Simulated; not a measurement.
**LuP: how the settings move a single-point run**

How sensitive is a single-point run of LuP to its settings? A reference run comes first, then three runs with altered input.

Program: an electronic-structure code. Level of theory: reference: DFT, r2SCAN, plane waves, PAW. These are calculated values, not measurements.

6 further runs of the same task are left out: 6 that didn't finish.

### 1 Starting point

The structure is cubic, space group Fm-3m (No. 225). The conventional cell has a = 5.520 Å, b = 5.520 Å, c = 5.520 Å, α = 90.00°, β = 90.00°, γ = 90.00°. Around Lu (site symmetry m-3m) lie 6 P at 2.76 Å. Around P (site symmetry m-3m) lie 6 Lu at 2.76 Å.

Structure file:

```
Lu P
1.0
     0.00000    2.75996    2.75996
     2.75996    0.00000    2.75996
     2.75996    2.75996    0.00000
Lu P
1 1
Direct
  0.00000 0.00000 0.00000
  0.50000 0.50000 0.50000
```

### 2 Reference

Contents of input.yaml:

```yaml
crystal:
  lattice:
    - [0.0, 2.7599572956, 2.7599572956]
    - [2.7599572956, 0.0, 2.7599572956]
    - [2.7599572956, 2.7599572956, 0.0]
  atoms:
    - { symbol: Lu, position: [0.0, 0.0, 0.0] }
    - { symbol: P, position: [0.5, 0.5, 0.5] }
kpoints:
  mp_grid: { grid: [6, 6, 6] }
hamiltonian:
  xc: r2scan
scf:
  occupations: { method: fermi_dirac, width: 0.02 }
  n_extra_bands: 4
output:
  forces: true
  stress: true
  eigenvalues: true
```

Run with:

```
dft run input.yaml --threads 4 --pin off --max-ram 3686MiB --backend cpu --events-out ev --progress --plain --runs-dir out
```

### 3 Changing settings: mixing.ndim 1

Edit input.yaml of step 2 so:

```diff
@@ -15,2 +15,4 @@
   n_extra_bands: 4
+  mixing: { ndim: 1 }
+  max_iter: 88
 output:
```

### 4 Variant: dr2_threshold 1.0e-12

Edit input.yaml of step 2 so:

```diff
@@ -15,2 +15,4 @@
   n_extra_bands: 4
+  convergence: { dr2_threshold: 1.0e-12 }
+  max_iter: 76
 output:
```

### 5 A run with other settings

Edit input.yaml of step 2 so:

```diff
@@ -15,2 +15,3 @@
   n_extra_bands: 4
+  max_iter: 79
 output:
@@ -19 +20,4 @@
   eigenvalues: true
+magnetization:
+  spin_polarized: true
+  initial_magnetization: 2.0
```

(Steps that only read results are left out.)

**Question.** What will these runs give? Wanted: for each run, ending; energy change; pressure; gap; force.

The runs gave:

| run | ending | energy change | pressure (GPa) | gap (eV) | force (eV/Å) | cycles | time |
| --- | --- | --- | --- | --- | --- | --- | --- |
| reference | converged | 0 | 0.1 | 0.00 | 0.00 | 7 | 3.7 s |
| 1: mixing.ndim 1 | converged | 0.0 meV/atom | 0.1 | 0.00 | 0.00 | 22 | 4.7 s |
| 2: dr2_threshold 1.0e-12 | converged | 0.0 meV/atom | 0.1 | 0.00 | 0.00 | 10 | 2.9 s |
| 3: spin_polarized true, initial_magnetization 2.0 | converged | 0.0 meV/atom | 0.1 | 0.00 | 0.00 | 14 | 8.9 s |

Residual by cycle in the longest SCF loop of each run; runs are numbered as in the table. The quantity is the density residual dr2, in eV.

| cycle | reference | run 1 | run 2 | run 3 |
| --- | --- | --- | --- | --- |
| 1 | 0.0232 | 0.0232 | 0.0232 | 0.448 |
| 3 | 0.00147 | 0.00378 | 0.00147 | 0.165 |
| 5 | 1.6e-6 | 6.3e-4 | 1.6e-6 | 0.00411 |
| 7 | 1.4e-9 | 1.2e-4 | 1.9e-9 | 1.3e-4 |
| 9 | - | 2.5e-5 | 9.7e-12 | 1.5e-7 |
| 11 | - | 5.3e-6 | - | 1.8e-8 |
| 12 | - | 2.4e-6 | - | 8.1e-10 |
| 14 | - | 5.0e-7 | - | 4.0e-12 |
| 16 | - | 1.1e-7 | - | - |
| 18 | - | 2.4e-8 | - | - |
| 20 | - | 5.5e-9 | - | - |
| 22 | - | 1.3e-9 | - | - |

What this shows: Of the converged runs whose energies compare with the reference's, none moves it noticeably. Of the variants the dearest is «spin_polarized true, initial_magnetization 2.0» (8.9 s), the cheapest «dr2_threshold 1.0e-12» (2.9 s), on a shared host.

Time and hardware: 4 timed runs behind this (inputs of 2 atoms) needed 2.9 to 8.9 s of wall time each, on 4 threads (processor not recorded). Among them: r2SCAN single point, 3.7 s. The program was a development build.
